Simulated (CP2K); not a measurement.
**BLYP-D3(BJ)/DZVP-MOLOPT-SR-GTH (core potential) run of BSiH4O2F (SMILES OB(F)O[SiH3])**

Aim: the energy change on altering one bond length of BSiH4O2F at BLYP-D3(BJ)/DZVP-MOLOPT-SR-GTH (core potential), from 2 runs. 

The results are computed with CP2K 2026.2.

1 further run of the same task is left out (set aside as unsound or not needed).

## Step 1: Starting point

The species is BSiH4O2F (9 atoms), meant as a singlet with charge 0. SMILES: `OB(F)O[SiH3]`. Geometry: relaxed at PBE0-D4/def2-TZVP. This is one conformer, not always the lowest.

Bond lengths: O1–B2 1.359 Å, B2–F3 1.334 Å, B2–O4 1.348 Å, O4–Si5 1.655 Å, O1–H6 0.960 Å, Si5–H7 1.480 Å, Si5–H8 1.484 Å, Si5–H9 1.484 Å. Some angles: O1–B2–F3 120.0°, O1–B2–O4 121.1°, F3–B2–O4 118.9°, B2–O4–Si5 131.9°, B2–O1–H6 113.4°, O4–Si5–H7 106.4°, O4–Si5–H8 110.2°, O4–Si5–H9 110.2°, H7–Si5–H8 110.1°, H7–Si5–H9 110.1°.

## Step 2: The energy at BLYP-D3(BJ)/DZVP-MOLOPT-SR-GTH (core potential)

molecule.xyz

```xyz
9

O     -1.614100     0.556700     0.394000
B     -0.395400     1.157100     0.352700
F     -0.277300     2.450800     0.657900
O      0.708900     0.466900     0.006200
Si     0.934200    -1.114900    -0.425000
H     -2.322500     1.149900     0.654100
H      2.381900    -1.273900    -0.690900
H      0.154500    -1.427600    -1.647800
H      0.518200    -2.011000     0.681800
```

qs.inp

```
&GLOBAL
  PROJECT_NAME qs
  RUN_TYPE ENERGY
  PRINT_LEVEL MEDIUM
&END

&FORCE_EVAL
  METHOD QUICKSTEP
  &DFT
    BASIS_SET_FILE_NAME BASIS_MOLOPT
    POTENTIAL_FILE_NAME GTH_POTENTIALS
    CHARGE 0
    MULTIPLICITY 1
    &QS
      METHOD GPW
      EPS_DEFAULT 1.0E-10
    &END
    &MGRID
      CUTOFF 400
      REL_CUTOFF 50
      NGRIDS 4
    &END
    &POISSON
      PERIODIC NONE
      POISSON_SOLVER MULTIPOLE
    &END
    &SCF
      SCF_GUESS ATOMIC
      EPS_SCF 1.0E-06
      MAX_SCF 40
      &OT ON
        MINIMIZER DIIS
        PRECONDITIONER FULL_ALL
      &END
      &OUTER_SCF
        EPS_SCF 1.0E-06
        MAX_SCF 5
      &END
    &END
    &XC
      &XC_FUNCTIONAL BLYP
      &END
      &VDW_POTENTIAL
        POTENTIAL_TYPE PAIR_POTENTIAL
        &PAIR_POTENTIAL
          TYPE DFTD3(BJ)
          PARAMETER_FILE_NAME dftd3.dat
          REFERENCE_FUNCTIONAL BLYP
          R_CUTOFF 15
        &END
      &END
    &END
    &PRINT
      &MOMENTS
        PERIODIC F
        REFERENCE COM
        MAX_MOMENT 1
      &END
      &MO_CUBES
        NLUMO 3
        NHOMO -1
        WRITE_CUBE F
      &END
      &HIRSHFELD OFF
      &END
    &END
  &END
  &SUBSYS
    &CELL
      ABC [angstrom] 11.7 11.5 9.3
      PERIODIC NONE
    &END
    &TOPOLOGY
      COORD_FILE_NAME molecule.xyz
      COORD_FILE_FORMAT XYZ
      &CENTER_COORDINATES
      &END
    &END
    &KIND O
      BASIS_SET DZVP-MOLOPT-SR-GTH-q6
      POTENTIAL GTH-BLYP-q6
    &END
    &KIND B
      BASIS_SET DZVP-MOLOPT-SR-GTH-q3
      POTENTIAL GTH-BLYP-q3
    &END
    &KIND F
      BASIS_SET DZVP-MOLOPT-SR-GTH-q7
      POTENTIAL GTH-BLYP-q7
    &END
    &KIND Si
      BASIS_SET DZVP-MOLOPT-SR-GTH-q4
      POTENTIAL GTH-BLYP-q4
    &END
    &KIND H
      BASIS_SET DZVP-MOLOPT-SR-GTH-q1
      POTENTIAL GTH-BLYP-q1
    &END
  &END
&END
```

Command:

```
OMP_NUM_THREADS=1 cp2k.psmp -i qs.inp -o qs.out
```

The log of the run:

```text
CP2K| version string:                                       CP2K version 2026.2
[...]
 GLOBAL| Method name                                                        CP2K
[...]
 GLOBAL| Run type                                                         ENERGY
[...]
 DFT| Spin restricted Kohn-Sham (RKS) calculation                            RKS
 DFT| Multiplicity                                                             1
[...]
 DFT| Charge                                                                   0
[...]
 FUNCTIONAL| BECKE88:
 FUNCTIONAL| LYP:
[...]
 QS| Method:                                                                 GPW
[...]
 QS| Density cutoff [a.u.]:                                                200.0
[...]
 QS| Relative density cutoff [a.u.]:                                        25.0
[...]
                             - Atoms:                                          9
[...]
                             - Spherical basis functions:                     85
[...]
 Number of electrons:                                                         30
[...]
     1 OT DIIS     0.15E+00    1.4     0.21101685       -62.8320031778 -6.28E+01
[...]
    33 OT DIIS     0.15E+00    1.5     0.00000079       -65.5350742780 -7.00E-11
  *** SCF run converged in    33 steps ***
[...]
  Overlap energy of the core charge distribution:               0.00000337465826
  Self energy of the core charge distribution:               -169.96615691517050
  Core Hamiltonian energy:                                     48.63877908535299
  Hartree energy:                                              71.25065200449933
  Exchange-correlation energy:                                -15.44649164765349
  Dispersion energy:                                           -0.01186017965247
  Total energy:                                               -65.53507427796589
[...]
                     Mulliken Population Analysis
 #  Atom  Element  Kind  Atomic population                           Net charge
       1     O        1          6.229336                             -0.229336
       2     B        2          2.624757                              0.375243
       3     F        3          7.232713                             -0.232713
       4     O        1          6.322522                             -0.322522
       5     Si       4          3.841775                              0.158225
       6     H        5          0.855523                              0.144477
       7     H        5          0.963651                              0.036349
       8     H        5          0.964808                              0.035192
       9     H        5          0.964914                              0.035086
 # Total charge                             30.000000                  0.000000
[...]
  Dipole moment [Debye]
    X= -0.1148806E+01 Y= -0.6038187E+00 Z=  0.2607968E-01  Total=      1.2980878
[...]
 WARNING : did not converge in ot_eigensolver
 number of iterations          299  exceeded maximum
 current gradient / target gradient   3.4062874326482254E-005  /    1.0000000000000001E-005
[...]
 HOMO - LUMO gap [eV] :    7.373948
 ENERGY| Total FORCE_EVAL ( QS ) energy [hartree]            -65.535074277965890
[...]
```

Wall time 53 s (1 thread of Arm Neoverse V1, shared host); peak memory 1 GiB.

## Step 3: The distorted shape at the same level

job.inp

```
&FORCE_EVAL
  METHOD QUICKSTEP
  &DFT
    BASIS_SET_FILE_NAME BASIS_MOLOPT
    POTENTIAL_FILE_NAME GTH_POTENTIALS
    &QS
      METHOD GPW
      EPS_DEFAULT 1.0E-10
    &END QS
    &MGRID
      CUTOFF 400
      REL_CUTOFF 50
      NGRIDS 4
    &END MGRID
    &POISSON
      PERIODIC NONE
      POISSON_SOLVER MULTIPOLE
    &END POISSON
    &SCF
      SCF_GUESS ATOMIC
      EPS_SCF 1.0E-06
      MAX_SCF 150
      ADDED_MOS 10
      &DIAGONALIZATION
        ALGORITHM STANDARD
      &END DIAGONALIZATION
      &MIXING
        METHOD BROYDEN_MIXING
        ALPHA 0.2
        NBUFFER 4
      &END MIXING
    &END SCF
    &XC
      &XC_FUNCTIONAL BLYP
      &END XC_FUNCTIONAL
      &VDW_POTENTIAL
        POTENTIAL_TYPE PAIR_POTENTIAL
        &PAIR_POTENTIAL
          TYPE DFTD3(BJ)
          PARAMETER_FILE_NAME dftd3.dat
          REFERENCE_FUNCTIONAL BLYP
          R_CUTOFF 15
        &END PAIR_POTENTIAL
      &END VDW_POTENTIAL
    &END XC
    &PRINT
      &MOMENTS
        PERIODIC F
        REFERENCE COM
        MAX_MOMENT 1
      &END MOMENTS
      &MO ON
        ENERGIES T
        OCCUPATION_NUMBERS T
        NDIGITS 6
        &EACH
          QS_SCF 0
        &END EACH
        ADD_LAST NUMERIC
      &END MO
      &HIRSHFELD OFF
      &END HIRSHFELD
    &END PRINT
  &END DFT
  &SUBSYS
    &CELL
      ABC 11.7 11.5 9.9
      PERIODIC NONE
    &END CELL
    &COORD
      O      4.206200     6.086800     6.132683
      B      5.424900     6.687200     6.091383
      F      5.543000     7.980900     6.396583
      O      6.529200     5.997000     5.744883
      Si     6.754500     4.415200     5.313683
      H      3.497800     6.680000     6.392783
      H      8.202200     4.256200     5.047783
      H      5.584972     3.946159     3.479517
      H      6.338500     3.519100     6.420483
    &END COORD
    &KIND O
      BASIS_SET DZVP-MOLOPT-SR-GTH-q6
      POTENTIAL GTH-BLYP-q6
    &END KIND
    &KIND B
      BASIS_SET DZVP-MOLOPT-SR-GTH-q3
      POTENTIAL GTH-BLYP-q3
    &END KIND
    &KIND F
      BASIS_SET DZVP-MOLOPT-SR-GTH-q7
      POTENTIAL GTH-BLYP-q7
    &END KIND
    &KIND Si
      BASIS_SET DZVP-MOLOPT-SR-GTH-q4
      POTENTIAL GTH-BLYP-q4
    &END KIND
    &KIND H
      BASIS_SET DZVP-MOLOPT-SR-GTH-q1
      POTENTIAL GTH-BLYP-q1
    &END KIND
  &END SUBSYS
&END FORCE_EVAL

&GLOBAL
  PROJECT_NAME job
  RUN_TYPE ENERGY
  PRINT_LEVEL MEDIUM
&END GLOBAL
```

Command:

```
OMP_NUM_THREADS=1 cp2k.psmp -i job.inp > job.out 2>&1
```

The log of the run, shortened:

```text
CP2K| version string:                                       CP2K version 2026.2
[...]
 GLOBAL| Method name                                                        CP2K
[...]
 GLOBAL| Run type                                                         ENERGY
[...]
 DFT| Spin restricted Kohn-Sham (RKS) calculation                            RKS
 DFT| Multiplicity                                                             1
[...]
 DFT| Charge                                                                   0
[...]
 FUNCTIONAL| BECKE88:
 FUNCTIONAL| LYP:
[...]
 QS| Method:                                                                 GPW
[...]
 QS| Density cutoff [a.u.]:                                                200.0
[...]
 QS| Relative density cutoff [a.u.]:                                        25.0
[...]
                             - Atoms:                                          9
[...]
                             - Spherical basis functions:                     85
[...]
 Number of electrons:                                                         30
[...]
     1 NoMix/Diag. 0.20E+00    1.4     1.50958994       -64.8410792303 -6.48E+01
[...]
   101 Broy./Diag. 0.20E+00    1.7     0.00000096       -65.4569474736 -2.29E-06
  *** SCF run converged in   101 steps ***
[...]
  Overlap energy of the core charge distribution:               0.00000336522661
  Self energy of the core charge distribution:               -169.96615691517050
  Core Hamiltonian energy:                                     48.47096756578973
  Hartree energy:                                              71.39994193785631
  Exchange-correlation energy:                                -15.34853413894177
  Dispersion energy:                                           -0.01316928832292
  Total energy:                                               -65.45694747356256
[...]
                     Mulliken Population Analysis
 #  Atom  Element  Kind  Atomic population                           Net charge
       1     O        1          6.224733                             -0.224733
       2     B        2          2.635494                              0.364506
       3     F        3          7.231297                             -0.231297
[...]
  Dipole moment [Debye]
    X= -0.1092855E+01 Y= -0.4140557E+00 Z=  0.2799582E+00  Total=      1.2017282
 ENERGY| Total FORCE_EVAL ( QS ) energy [hartree]            -65.456947473562565
[...]
```

Wall time 2.9 min (1 thread of Arm Neoverse V1, shared host); peak memory 1.5 GiB.

## Step 4: Summary of results

At BLYP-D3(BJ)/DZVP-MOLOPT-SR-GTH (core potential):

| quantity | value |
| --- | --- |
| first shape: total energy | -65.53507 Eh |
| first shape: dipole moment | 1.30 D |
| first shape: HOMO energy | -7.67 eV |
| first shape: LUMO energy | -0.29 eV |
| first shape: HOMO–LUMO gap | 7.37 eV |
| first shape: dispersion energy | -31.14 kJ/mol |
| distorted shape: total energy | -65.45695 Eh |
| distorted shape: dipole moment | 1.20 D |
| distorted shape: HOMO energy | -6.34 eV |
| distorted shape: LUMO energy | -1.12 eV |
| distorted shape: HOMO–LUMO gap | 5.22 eV |
| distorted shape: dispersion energy | -34.58 kJ/mol |
| energy change with the Si5–H8 bond stretched from 1.484 to 2.225 Å | 2.126 eV |

In words: With the Si5–H8 bond stretched from 1.484 to 2.225 Å the energy rises by 2.13 eV (205 kJ/mol). The first shape isn't relaxed at this level, so the change isn't measured from a minimum.
